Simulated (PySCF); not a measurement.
**SCS-MP2/def2-TZVPPD run of H2Se (SMILES [SeH2])**

What is the vertical ionisation energy of H2Se at SCS-MP2/def2-TZVPPD? Input form: a Python script.

Program for the calculation: PySCF 2.14.0.

4 further runs of the same task are left out: 4 set aside as unsound or not needed. Runs told in other sessions of the task aren't counted.

### Step 1. Starting point

H2Se has 3 atoms, charge 0, and is taken as a singlet. SMILES: `[SeH2]`. Geometry: a GFN2-xTB relaxation, a rough one for these elements and not checked as a minimum.

Bond lengths: Se1–H2 1.438 Å, Se1–H3 1.438 Å. Angles: H2–Se1–H3 91.2°.

### Step 2. The energy at SCS-MP2/def2-TZVPPD

Input file input.py:

```python
from pyscf import gto, scf, mp

system = gto.M(
    atom='Se 0.549910 -0.269430 0.274820; H 0.044450 1.070610 0.141020; H -0.594360 -0.801190 -0.415830',
    basis='def2-tzvppd',
    charge=0,
    max_memory=1860,
    verbose=4,
)

myscf = scf.RHF(system)
myscf.conv_tol = 1e-10
myscf.kernel()
if not myscf.converged:
    myscf = myscf.newton().run(myscf.mo_coeff, myscf.mo_occ)

pt = mp.MP2(myscf, frozen=9).run()
etot = myscf.e_tot + 1.2 * pt.e_corr_os + pt.e_corr_ss / 3
print('E = %.10f Eh' % etot)
```

Run with:

```
$ OMP_NUM_THREADS=1 python input.py
```

Standard output:

```text
PySCF version 2.14.0

[INPUT] num. atoms = 3
[INPUT] num. electrons = 36
[INPUT] charge = 0
[INPUT] spin (= nelec alpha-beta = 2S) = 0
[INPUT] symmetry False subgroup None
[INPUT] Mole.unit = angstrom
[INPUT] Symbol           X                Y                Z      unit          X                Y                Z       unit  Magmom
[INPUT]  1 Se     0.549910000000  -0.269430000000   0.274820000000 AA    1.039179293160  -0.509148909742   0.519334533553 Bohr   0.0
[INPUT]  2 H      0.044450000000   1.070610000000   0.141020000000 AA    0.083998326237   2.023159686221   0.266489178086 Bohr   0.0
[INPUT]  3 H     -0.594360000000  -0.801190000000  -0.415830000000 AA   -1.123177619396  -1.514029673740  -0.785804814378 Bohr   0.0

nuclear repulsion = 25.2735687784135
number of shells = 33
number of NR pGTOs = 150
number of NR cGTOs = 91
basis = def2-tzvppd
ecp = {}

******** <class 'pyscf.scf.hf.RHF'> ********
method = RHF
initial guess = minao
damping factor = 0
level_shift factor = 0
DIIS = <class 'pyscf.scf.diis.CDIIS'>
diis_start_cycle = 1
diis_space = 8
diis_damp = 0
SCF conv_tol = 1e-10
SCF conv_tol_grad = None
SCF max_cycles = 50
direct_scf = True
direct_scf_tol = 1e-13
Set gradient conv threshold to 1e-05
Initial guess from minao.
init E= -2399.98724896473
  HOMO = -0.28920366951797  LUMO = 0.0479742244742587  gap/eV = 9.17508
cycle= 1 E= -2400.98713888864  delta_E=   -1  |g|= 0.214  |ddm|= 1.19
  HOMO = -0.359374835057015  LUMO = 0.0553001282623153  gap/eV = 11.28388
cycle= 2 E= -2401.0030361507  delta_E= -0.0159  |g|= 0.073  |ddm|= 0.217
  HOMO = -0.360446468501139  LUMO = 0.063378886179466  gap/eV = 11.53288
cycle= 3 E= -2401.00449786665  delta_E= -0.00146  |g|= 0.0189  |ddm|= 0.0637
  HOMO = -0.360149045319004  LUMO = 0.0634976404921135  gap/eV = 11.52801
cycle= 4 E= -2401.0047555248  delta_E= -0.000258  |g|= 0.00495  |ddm|= 0.029
  HOMO = -0.359837974398913  LUMO = 0.0634990277881483  gap/eV = 11.51959
cycle= 5 E= -2401.00477424243  delta_E= -1.87e-05  |g|= 0.0019  |ddm|= 0.0084
  HOMO = -0.360077770248957  LUMO = 0.0634784586958093  gap/eV = 11.52555
cycle= 6 E= -2401.00477559671  delta_E= -1.35e-06  |g|= 0.000323  |ddm|= 0.00234
  HOMO = -0.360104717250089  LUMO = 0.0634802352258894  gap/eV = 11.52633
cycle= 7 E= -2401.00477568744  delta_E= -9.07e-08  |g|= 4.43e-05  |ddm|= 0.000714
  HOMO = -0.360110857936596  LUMO = 0.0634804630214258  gap/eV = 11.52651
cycle= 8 E= -2401.00477568956  delta_E= -2.12e-09  |g|= 9.38e-06  |ddm|= 0.000111
  HOMO = -0.360110269972105  LUMO = 0.0634806069227103  gap/eV = 11.52649
cycle= 9 E= -2401.00477568967  delta_E= -1.04e-10  |g|= 1.29e-06  |ddm|= 2.36e-05
  HOMO = -0.360110645704474  LUMO = 0.0634805949881859  gap/eV = 11.52650
cycle= 10 E= -2401.00477568967  delta_E= -2.27e-12  |g|= 2.51e-07  |ddm|= 2.78e-06
  HOMO = -0.360110563025033  LUMO = 0.0634805955766222  gap/eV = 11.52650
Extra cycle  E= -2401.00477568967  delta_E= 9.09e-13  |g|= 1.25e-07  |ddm|= 3.87e-07
converged SCF energy = -2401.00477568967

******** <class 'pyscf.mp.mp2.RMP2'> ********
nocc = 9, nmo = 82
frozen orbitals 9
E(RMP2) = -2401.29343847665  E_corr = -0.288662786980413
E(SCS-RMP2) = -2401.28213871593  E_corr = -0.277363026261693
E_corr(same-spin) = -0.0796526747478493
E_corr(oppo-spin) = -0.209010112232563
E = -2401.2821387159 Eh
```

Run time: 2.1 s. Hardware: 1 thread of Arm Neoverse V1, shared host; peak memory 0.2 GiB.

### Step 3. The doublet cation at the same level

Input file job.py:

```python
from pyscf import gto, scf, mp

mol = gto.M(
    atom=[
    ('Se', (0.549910, -0.269430, 0.274820)),
    ('H', (0.044450, 1.070610, 0.141020)),
    ('H', (-0.594360, -0.801190, -0.415830)),
],
    charge=1,
    basis='def2-tzvppd',
    max_memory=1860,
    verbose=4,
    spin=1,
)

hf = scf.UHF(mol)
hf.conv_tol = 1e-10
hf.kernel()
if not hf.converged:
    hf = hf.newton().run(hf.mo_coeff, hf.mo_occ)

pt = mp.MP2(hf, frozen=9).run()
etot = hf.e_tot + 1.2 * pt.e_corr_os + pt.e_corr_ss / 3
print('Final energy', etot)
```

Run with:

```
$ OMP_NUM_THREADS=1 python job.py
```

Standard output:

```text
PySCF version 2.14.0

[INPUT] num. atoms = 3
[INPUT] num. electrons = 35
[INPUT] charge = 1
[INPUT] spin (= nelec alpha-beta = 2S) = 1
[INPUT] symmetry False subgroup None
[INPUT] Mole.unit = angstrom
[INPUT] Symbol           X                Y                Z      unit          X                Y                Z       unit  Magmom
[INPUT]  1 Se     0.549910000000  -0.269430000000   0.274820000000 AA    1.039179293160  -0.509148909742   0.519334533553 Bohr   0.0
[INPUT]  2 H      0.044450000000   1.070610000000   0.141020000000 AA    0.083998326237   2.023159686221   0.266489178086 Bohr   0.0
[INPUT]  3 H     -0.594360000000  -0.801190000000  -0.415830000000 AA   -1.123177619396  -1.514029673740  -0.785804814378 Bohr   0.0

nuclear repulsion = 25.2735687784135
number of shells = 33
number of NR pGTOs = 150
number of NR cGTOs = 91
basis = def2-tzvppd
ecp = {}

******** <class 'pyscf.scf.uhf.UHF'> ********
method = UHF
initial guess = minao
damping factor = 0
level_shift factor = 0
DIIS = <class 'pyscf.scf.diis.CDIIS'>
diis_start_cycle = 1
diis_space = 8
diis_damp = 0
SCF conv_tol = 1e-10
SCF conv_tol_grad = None
SCF max_cycles = 50
direct_scf = True
direct_scf_tol = 1e-13
number electrons alpha = 18  beta = 17
Set gradient conv threshold to 1e-05
init E= -2399.98724896473
[... the frontier-level lines of each cycle are left out ...]

cycle= 1 E= -2400.62835221301  delta_E= -0.641  |g|= 0.268  |ddm|= 0.919
cycle= 2 E= -2400.67786318152  delta_E= -0.0495  |g|= 0.129  |ddm|= 0.313
cycle= 3 E= -2400.68178580766  delta_E= -0.00392  |g|= 0.0304  |ddm|= 0.0992
cycle= 4 E= -2400.6825781721  delta_E= -0.000792  |g|= 0.00941  |ddm|= 0.0432
cycle= 5 E= -2400.6827056323  delta_E= -0.000127  |g|= 0.00301  |ddm|= 0.0169
cycle= 6 E= -2400.68272164089  delta_E= -1.6e-05  |g|= 0.0011  |ddm|= 0.0065
cycle= 7 E= -2400.68272429764  delta_E= -2.66e-06  |g|= 0.000531  |ddm|= 0.0023
cycle= 8 E= -2400.68272515454  delta_E= -8.57e-07  |g|= 0.000212  |ddm|= 0.00162
cycle= 9 E= -2400.68272530354  delta_E= -1.49e-07  |g|= 6.66e-05  |ddm|= 0.000821
cycle= 10 E= -2400.68272531524  delta_E= -1.17e-08  |g|= 1.35e-05  |ddm|= 0.000236
cycle= 11 E= -2400.68272531555  delta_E= -3.02e-10  |g|= 2.7e-06  |ddm|= 3.23e-05
cycle= 12 E= -2400.68272531556  delta_E= -1.91e-11  |g|= 9.62e-07  |ddm|= 4.35e-06
Extra cycle  E= -2400.68272531557  delta_E= -2.73e-12  |g|= 4.67e-07  |ddm|= 1.09e-06
converged SCF energy = -2400.68272531557  <S^2> = 0.76340181  2S+1 = 2.0133572

******** <class 'pyscf.mp.ump2.UMP2'> ********
nocc = (np.int64(9), np.int64(8)), nmo = (82, 82)
frozen orbitals 9
E(UMP2) = -2400.93307594718  E_corr = -0.250350631608735
E(SCS-UMP2) = -2400.92346361569  E_corr = -0.240738300121886
E_corr(same-spin) = -0.0688643743945334
E_corr(oppo-spin) = -0.181486257214202
Final energy -2400.9234636156893
```

Run time: 3.6 s. Hardware: 1 thread of Arm Neoverse V1, shared host; peak memory 0.21 GiB.

### Step 4. Summary of results

At SCS-MP2/def2-TZVPPD, 9 core orbitals frozen:

| quantity | value |
| --- | --- |
| singlet H2Se: total energy | -2401.28214 Eh |
| singlet H2Se: dipole moment (Hartree–Fock density) | 0.81 D |
| singlet H2Se: HOMO energy (Hartree–Fock orbitals) | -9.80 eV |
| singlet H2Se: LUMO energy (Hartree–Fock orbitals) | 1.73 eV |
| singlet H2Se: HOMO–LUMO gap (Hartree–Fock orbitals) | 11.53 eV |
| singlet H2Se: correlation energy (9 core orbitals frozen) | -277.4 mEh |
| doublet cation: total energy | -2400.92346 Eh |
| doublet cation: HOMO energy (Hartree–Fock orbitals) (highest over α and β) | -20.32 eV |
| doublet cation: LUMO energy (Hartree–Fock orbitals) (lowest over α and β) | -7.89 eV |
| doublet cation: correlation energy (9 core orbitals frozen) | -240.7 mEh |
| doublet cation: ⟨S²⟩ of the reference determinant | 0.763 |
| vertical ionisation energy (to the doublet cation) | 9.760 eV |

In words: The vertical ionisation energy comes to 9.76 eV (225 kcal/mol).
